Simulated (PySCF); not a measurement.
# C₄H₁₂AlAs: NMR shifts at several levels of theory

Aim: compute the NMR shifts of C₄H₁₂AlAs (`[AsH3+][AlH2-][CH]1CCC1`) at several levels, and see how far they spread and what each costs.

Programs: PySCF 2.14.0, with density-fitted response routines of our own. Each step states its level of theory. These are calculated values for one molecule in the gas phase, unless marked as measured. Atoms count from 0, in the outputs and in this text.

### Step 1. Starting geometry

18 atoms, charge 0, multiplicity 1; geometry from: GFN2-xTB.

Bonds of the start (Å): As0–Al1 2.62, Al1–C2 2.01, C2–C3 1.55, C3–C4 1.53, C4–C5 1.53, C5–C2 1.55, As0–H6 1.48, As0–H7 1.49, As0–H8 1.50, Al1–H9 1.56, Al1–H10 1.57, C2–H11 1.10, C3–H12 1.09, C3–H13 1.10, C4–H14 1.09, C4–H15 1.10, C5–H16 1.10, C5–H17 1.09.

### Step 2. Optimising the geometry at PBE0-D3(BJ)/def2-SVP

The job: settings as JSON, then the geometry in Å.

```
{"job": {"xc": "PBE0", "basis": "def2-SVP", "d3": "d3bj", "grid": 1, "kind": "geom"}, "charge": 0, "multiplicity": 1}
As     1.714459     0.459882     1.251918
Al     1.279150    -1.252472    -0.682887
C     -0.641151    -0.785762    -1.060443
C     -0.837761     0.751816    -1.161000
C     -1.550848     0.748375     0.194267
C     -1.446814    -0.777643     0.268091
H      3.118068     0.076064     1.531074
H      2.150456     1.807209     0.794725
H      1.533999     0.972338     2.649417
H      1.643638    -2.502294     0.185022
H      2.435545    -0.558806    -1.493695
H     -1.194527    -1.304869    -1.852107
H     -1.459726     1.084126    -1.990911
H      0.100421     1.327191    -1.176894
H     -2.569361     1.135102     0.173278
H     -0.996240     1.269551     0.987329
H     -0.882832    -1.149923     1.138631
H     -2.405235    -1.293566     0.232527
```

The log of the run:

```text
step   0  E = -2636.84713721  max force = 0.021645
step   1  E = -2636.85703702  max force = 0.010889
step   2  E = -2636.85817981  max force = 0.006013
step   3  E = -2636.85925285  max force = 0.003380
step   4  E = -2636.85969691  max force = 0.002651
step   5  E = -2636.86012887  max force = 0.003071
step   6  E = -2636.86029235  max force = 0.002416
step   7  E = -2636.86046731  max force = 0.001495
step   8  E = -2636.86061409  max force = 0.002137
step   9  E = -2636.86074965  max force = 0.002474
step  10  E = -2636.86086540  max force = 0.002141
step  11  E = -2636.86094286  max force = 0.001061
step  12  E = -2636.86099803  max force = 0.000955
step  13  E = -2636.86103609  max force = 0.000702
step  14  E = -2636.86105907  max force = 0.000865
step  15  E = -2636.86107610  max force = 0.000783
step  16  E = -2636.86108704  max force = 0.000416
optimisation converged
```

Run time: 2.9 min. Hardware: 1 thread, shared host.

Relaxation path:

```csv
step,energy from step 0 (eV),largest force component (eV/Å)
0,0.0000,1.1130
1,-0.2694,0.5599
2,-0.3005,0.3092
3,-0.3297,0.1738
4,-0.3418,0.1363
5,-0.3535,0.1579
6,-0.3580,0.1242
7,-0.3627,0.0769
8,-0.3667,0.1099
9,-0.3704,0.1272
10,-0.3736,0.1101
11,-0.3757,0.0546
12,-0.3772,0.0491
13,-0.3782,0.0361
14,-0.3788,0.0445
15,-0.3793,0.0403
16,-0.3796,0.0214
```

Close pairs (by a distance rule), those that changed most:

```csv
bond,before (Å),after (Å),change (Å)
Al1–H9,1.565,1.606,+0.041
Al1–H10,1.573,1.605,+0.032
As0–H6,1.482,1.511,+0.029
Al1–C2,2.012,1.983,-0.029
As0–H7,1.488,1.511,+0.023
C5–H17,1.089,1.102,+0.013
C3–H12,1.089,1.102,+0.013
As0–Al1,2.620,2.633,+0.013
```

The final coordinates are the input of the step that follows.

```csv
at the end point,value
point group (found at 0.08 Å tolerance),Cs
"rotational constants (GHz, main isotopes)","2.625, 1.082, 0.893"
dipole moment (D),3.49
```

### Step 3. Nuclear shieldings: PBE0/STO-3G

The job: settings as JSON, then the geometry in Å.

```
{"job": {"kind": "nmr", "xc": "PBE0", "basis": "STO-3G", "pop": true}, "charge": 0, "multiplicity": 1}
As     2.114066     0.457209     0.964064
Al     1.215962    -1.279104    -0.799586
C     -0.697798    -0.767352    -0.879456
C     -1.027155     0.732668    -1.107857
C     -1.422255     0.845421     0.377275
C     -1.469909    -0.692268     0.465495
H      3.585909     0.393684     1.300430
H      2.036281     1.945214     0.714320
H      1.594449     0.463814     2.382560
H      1.635475    -2.571217     0.056176
H      2.195076    -0.807602    -1.981018
H     -1.161660    -1.442095    -1.622302
H     -1.893913     0.883003    -1.771979
H     -0.223361     1.398853    -1.467080
H     -2.347358     1.393562     0.613176
H     -0.623879     1.284269     0.999774
H     -1.017583    -1.159349     1.357690
H     -2.501579    -1.072435     0.387320
```

With the program's defaults for keys left out, this is: GIAO PBE0/STO-3G NMR shielding, non-relativistic, gas phase.

The log of the run:

```text
coarse grid: 64072 points
cycle   1  E = -2607.2433497590  dE = -2.555e+00  |g| = 5.162e-01  |ddm| = 4.867e+00
cycle   2  E = -2607.3034093222  dE = -6.006e-02  |g| = 3.382e-01  |ddm| = 1.377e+00
cycle   3  E = -2607.3466367277  dE = -4.323e-02  |g| = 5.195e-02  |ddm| = 5.853e-01
cycle   4  E = -2607.3474794568  dE = -8.427e-04  |g| = 1.087e-02  |ddm| = 8.764e-02
cycle   5  E = -2607.3475214739  dE = -4.202e-05  |g| = 2.234e-03  |ddm| = 1.820e-02
cycle   6  E = -2607.3475230686  dE = -1.595e-06  |g| = 3.781e-04  |ddm| = 3.522e-03
final grid: 134264 points
cycle   7  E = -2607.3474261232  dE = -2.125e-08  |g| = 3.392e-04  |ddm| = 1.030e-03
cycle   8  E = -2607.3474261306  dE = -7.371e-09  |g| = 3.074e-04  |ddm| = 8.468e-04
cycle   9  E = -2607.3474261593  dE = -2.869e-08  |g| = 1.772e-05  |ddm| = 3.999e-04
cycle  10  E = -2607.3474261594  dE = -9.550e-11  |g| = 2.075e-06  |ddm| = 2.776e-05
converged SCF energy = -2607.3474261594

GIAO shielding tensors (ppm)
atom      isotropic    diamagn.    paramagn.     s11        s22        s33       span
  0 As    2501.776    2854.217    -352.440   2470.759   2514.121   2520.449     49.690
  1 Al     440.275     783.101    -342.826    410.028    451.827    458.971     48.943
  2 C      214.274     247.605     -33.331    193.631    212.502    236.688     43.057
  3 C      203.976     248.086     -44.110    192.108    200.792    219.029     26.922
  4 C      205.548     249.561     -44.014    192.758    202.977    220.908     28.150
  5 C      203.956     248.095     -44.139    192.054    200.801    219.014     26.961
  6 H       30.847      29.937       0.910     23.944     24.477     44.121     20.177
  7 H       30.811      32.403      -1.593     23.704     26.202     42.526     18.822
  8 H       30.809      32.421      -1.612     23.704     26.189     42.534     18.830
  9 H       30.982      31.908      -0.926     27.176     29.591     36.180      9.004
 10 H       30.983      31.859      -0.876     27.166     29.585     36.197      9.031
 11 H       32.396      30.853       1.543     27.287     29.044     40.857     13.570
 12 H       31.209      31.024       0.185     26.843     27.583     39.202     12.360
 13 H       32.044      33.399      -1.355     26.846     30.779     38.506     11.659
 14 H       31.675      31.146       0.529     26.634     27.868     40.522     13.888
 15 H       32.080      35.830      -3.751     25.775     32.574     37.890     12.115
 16 H       32.018      33.337      -1.318     26.859     30.654     38.543     11.683
 17 H       31.209      30.997       0.212     26.849     27.574     39.206     12.357
```

Wall time 5.4 s (1 thread, shared host).

Shifts follow as δ = σ(reference) − σ, with reference shieldings (ppm) from runs at the same level and on the same kind of geometry: 1H TMS 32.60, 13C TMS 234.7, 27Al AlH4- 475.0, 75As AsH3 2462. The references are single molecules in the gas phase. Shifts against hydride references such as AlH4− lie on their own scale. Atoms listed in one row are averaged.

```csv
atoms,environment,σ (ppm),δ (ppm)
"C3, C5",sp3 CH2 in a ring,204.0,30.7
C4,sp3 CH2 in a ring,205.5,29.1
C2,sp3 CH bonded to Al,214.3,20.4
"H6, H7, H8",hydrogen on an arsenic bonded to Al,30.82,1.78
"H9, H10","hydrogen on an aluminium bonded to C, As",30.98,1.62
"H12, H17",hydrogen on an sp3 CH2 in a ring,31.21,1.40
H14,hydrogen on an sp3 CH2 in a ring,31.67,0.93
"H13, H16",hydrogen on an sp3 CH2 in a ring,32.03,0.57
H15,hydrogen on an sp3 CH2 in a ring,32.08,0.53
H11,hydrogen on an sp3 CH bonded to Al,32.40,0.21
As0,"arsenic bonded to Al, 3 H",2502,-40
Al1,"aluminium bonded to C, As, 2 H",440.3,34.8
```

The run also stored atomic charges by several schemes (e):

```csv
atoms,Mulliken,IAO,Hirshfeld,ESP fit
As0,0.24,0.44,0.24,0.11
Al1,0.70,0.73,0.43,0.48
C2,-0.27,-0.46,-0.15,0.00
"C3, C5",-0.16,-0.26,-0.04,-0.46
C4,-0.15,-0.25,-0.03,0.14
```

Mayer bond orders: As0–Al1 0.32, Al1–C2 0.80, C2–C3 0.99, C3–C4 1.00, C4–C5 1.00, C5–C2 0.99.

Ring of atoms C2, C3, C4, C5: NICS(0) -3.3, NICS(1) -1.1, NICS(1)zz -1.8 ppm (means of both faces).

### Step 4. Shielding tensors: PBE0/6-31G

The job, as its differences from that of step 3:

```diff
@@ -1,2 +1,2 @@
-{"job": {"kind": "nmr", "xc": "PBE0", "basis": "STO-3G", "pop": true}, "charge": 0, "multiplicity": 1}
+{"job": {"kind": "nmr", "xc": "PBE0", "basis": "6-31G", "pop": true}, "charge": 0, "multiplicity": 1}
 As     2.114066     0.457209     0.964064
```

Level: GIAO PBE0/6-31G NMR shielding, non-relativistic, gas phase.

The log of the run:

```text
coarse grid: 64072 points
cycle   1  E = -2636.8090985963  dE = -3.799e-01  |g| = 3.997e-01  |ddm| = 3.626e+00
cycle   2  E = -2636.7936469623  dE =  1.545e-02  |g| = 4.764e-01  |ddm| = 1.179e+00
cycle   3  E = -2636.8573334890  dE = -6.369e-02  |g| = 4.014e-02  |ddm| = 6.491e-01
cycle   4  E = -2636.8578254645  dE = -4.920e-04  |g| = 1.320e-02  |ddm| = 7.895e-02
cycle   5  E = -2636.8578605067  dE = -3.504e-05  |g| = 4.090e-03  |ddm| = 1.770e-02
cycle   6  E = -2636.8578652238  dE = -4.717e-06  |g| = 7.547e-04  |ddm| = 6.426e-03
final grid: 134264 points
cycle   7  E = -2636.8578399823  dE = -5.513e-08  |g| = 8.106e-04  |ddm| = 2.829e-03
cycle   8  E = -2636.8578399307  dE =  5.154e-08  |g| = 9.325e-04  |ddm| = 2.015e-03
cycle   9  E = -2636.8578401542  dE = -2.235e-07  |g| = 4.932e-05  |ddm| = 1.011e-03
cycle  10  E = -2636.8578401549  dE = -6.548e-10  |g| = 7.835e-06  |ddm| = 7.610e-05
converged SCF energy = -2636.8578401549

GIAO shielding tensors (ppm)
atom      isotropic    diamagn.    paramagn.     s11        s22        s33       span
  0 As    2012.836    2873.268    -860.432   1977.842   2018.958   2041.708     63.867
  1 Al     464.147     793.553    -329.406    432.525    446.633    513.284     80.758
  2 C      182.634     242.883     -60.249    161.881    189.640    196.381     34.500
  3 C      172.441     244.202     -71.761    157.741    170.038    189.544     31.803
  4 C      174.510     248.019     -73.509    161.067    172.662    189.800     28.734
  5 C      172.425     244.248     -71.823    157.476    170.219    189.581     32.105
  6 H       29.162      28.684       0.478     22.306     23.060     42.120     19.813
  7 H       29.074      29.785      -0.712     22.136     24.419     40.666     18.530
  8 H       29.073      29.793      -0.719     22.132     24.415     40.674     18.542
  9 H       27.634      27.941      -0.308     23.627     26.462     32.812      9.185
 10 H       27.636      27.946      -0.309     23.631     26.454     32.824      9.194
 11 H       31.336      30.315       1.021     27.281     28.441     38.286     11.005
 12 H       29.886      31.125      -1.239     26.540     27.034     36.084      9.544
 13 H       30.695      29.294       1.401     26.419     29.534     36.132      9.713
 14 H       30.672      31.203      -0.531     26.575     27.443     38.000     11.425
 15 H       31.166      31.318      -0.152     26.445     32.467     34.586      8.141
 16 H       30.668      29.245       1.423     26.420     29.411     36.172      9.752
 17 H       29.885      31.125      -1.240     26.531     27.037     36.086      9.555
```

Run time: 10 s. Hardware: 1 thread, shared host.

Key values: δ C3 27.1, C4 25.0, C2 16.9, As0 63, H9 4.98, H6 3.51 ppm (means over like atoms).

### Step 5. Shielding tensors: PBE0/6-31G*

The job, as its differences from that of step 4:

```diff
@@ -1,2 +1,2 @@
-{"job": {"kind": "nmr", "xc": "PBE0", "basis": "6-31G", "pop": true}, "charge": 0, "multiplicity": 1}
+{"job": {"kind": "nmr", "xc": "PBE0", "basis": "6-31G*", "pop": true}, "charge": 0, "multiplicity": 1}
 As     2.114066     0.457209     0.964064
```

With the program's defaults for keys left out, this is: GIAO PBE0/6-31G* NMR shielding, non-relativistic, gas phase.

The log of the run:

```text
coarse grid: 64072 points
cycle   1  E = -2636.9397182990  dE = -4.242e-01  |g| = 4.435e-01  |ddm| = 3.552e+00
cycle   2  E = -2636.9171964851  dE =  2.252e-02  |g| = 5.427e-01  |ddm| = 1.125e+00
cycle   3  E = -2636.9938034984  dE = -7.661e-02  |g| = 5.564e-02  |ddm| = 6.424e-01
cycle   4  E = -2636.9945854522  dE = -7.820e-04  |g| = 1.611e-02  |ddm| = 7.470e-02
cycle   5  E = -2636.9946293632  dE = -4.391e-05  |g| = 4.576e-03  |ddm| = 1.638e-02
cycle   6  E = -2636.9946336372  dE = -4.274e-06  |g| = 1.101e-03  |ddm| = 5.651e-03
final grid: 134264 points
cycle   7  E = -2636.9946008527  dE =  1.518e-08  |g| = 1.277e-03  |ddm| = 3.395e-03
cycle   8  E = -2636.9946006605  dE =  1.921e-07  |g| = 1.558e-03  |ddm| = 2.999e-03
cycle   9  E = -2636.9946012997  dE = -6.391e-07  |g| = 6.962e-05  |ddm| = 1.575e-03
cycle  10  E = -2636.9946013014  dE = -1.759e-09  |g| = 7.527e-06  |ddm| = 1.032e-04
cycle  11  E = -2636.9946013014  dE = -1.091e-11  |g| = 4.029e-06  |ddm| = 1.342e-05
converged SCF energy = -2636.9946013014

GIAO shielding tensors (ppm)
atom      isotropic    diamagn.    paramagn.     s11        s22        s33       span
  0 As    1886.353    2879.862    -993.510   1860.681   1889.983   1908.394     47.713
  1 Al     463.905     796.125    -332.221    434.636    440.554    516.524     81.888
  2 C      180.081     241.093     -61.012    159.230    187.570    193.445     34.215
  3 C      168.377     246.214     -77.837    155.643    165.973    183.517     27.874
  4 C      169.488     249.148     -79.660    157.655    168.231    182.578     24.924
  5 C      168.370     246.238     -77.868    155.460    166.091    183.560     28.099
  6 H       28.286      27.811       0.475     21.722     22.033     41.102     19.380
  7 H       28.212      29.704      -1.491     21.409     23.474     39.754     18.345
  8 H       28.214      29.717      -1.503     21.412     23.470     39.760     18.347
  9 H       27.186      28.509      -1.323     23.704     25.585     32.270      8.565
 10 H       27.192      28.487      -1.296     23.702     25.580     32.293      8.590
 11 H       30.708      28.887       1.822     27.127     28.112     36.886      9.760
 12 H       29.415      30.310      -0.895     26.396     26.938     34.910      8.514
 13 H       30.129      30.587      -0.458     26.058     29.361     34.967      8.909
 14 H       30.046      30.607      -0.561     26.157     27.286     36.694     10.537
 15 H       30.519      32.934      -2.415     26.132     31.563     33.862      7.730
 16 H       30.109      30.521      -0.412     26.077     29.242     35.007      8.930
 17 H       29.416      30.299      -0.883     26.392     26.940     34.917      8.526
```

Run time: 14 s. Hardware: 1 thread, shared host.

This run: δ C3 25.8, C4 24.7, C2 14.1, As0 117, H9 4.77, H6 3.73 ppm (means over like atoms).

(Part 1 of 2 ends here.)
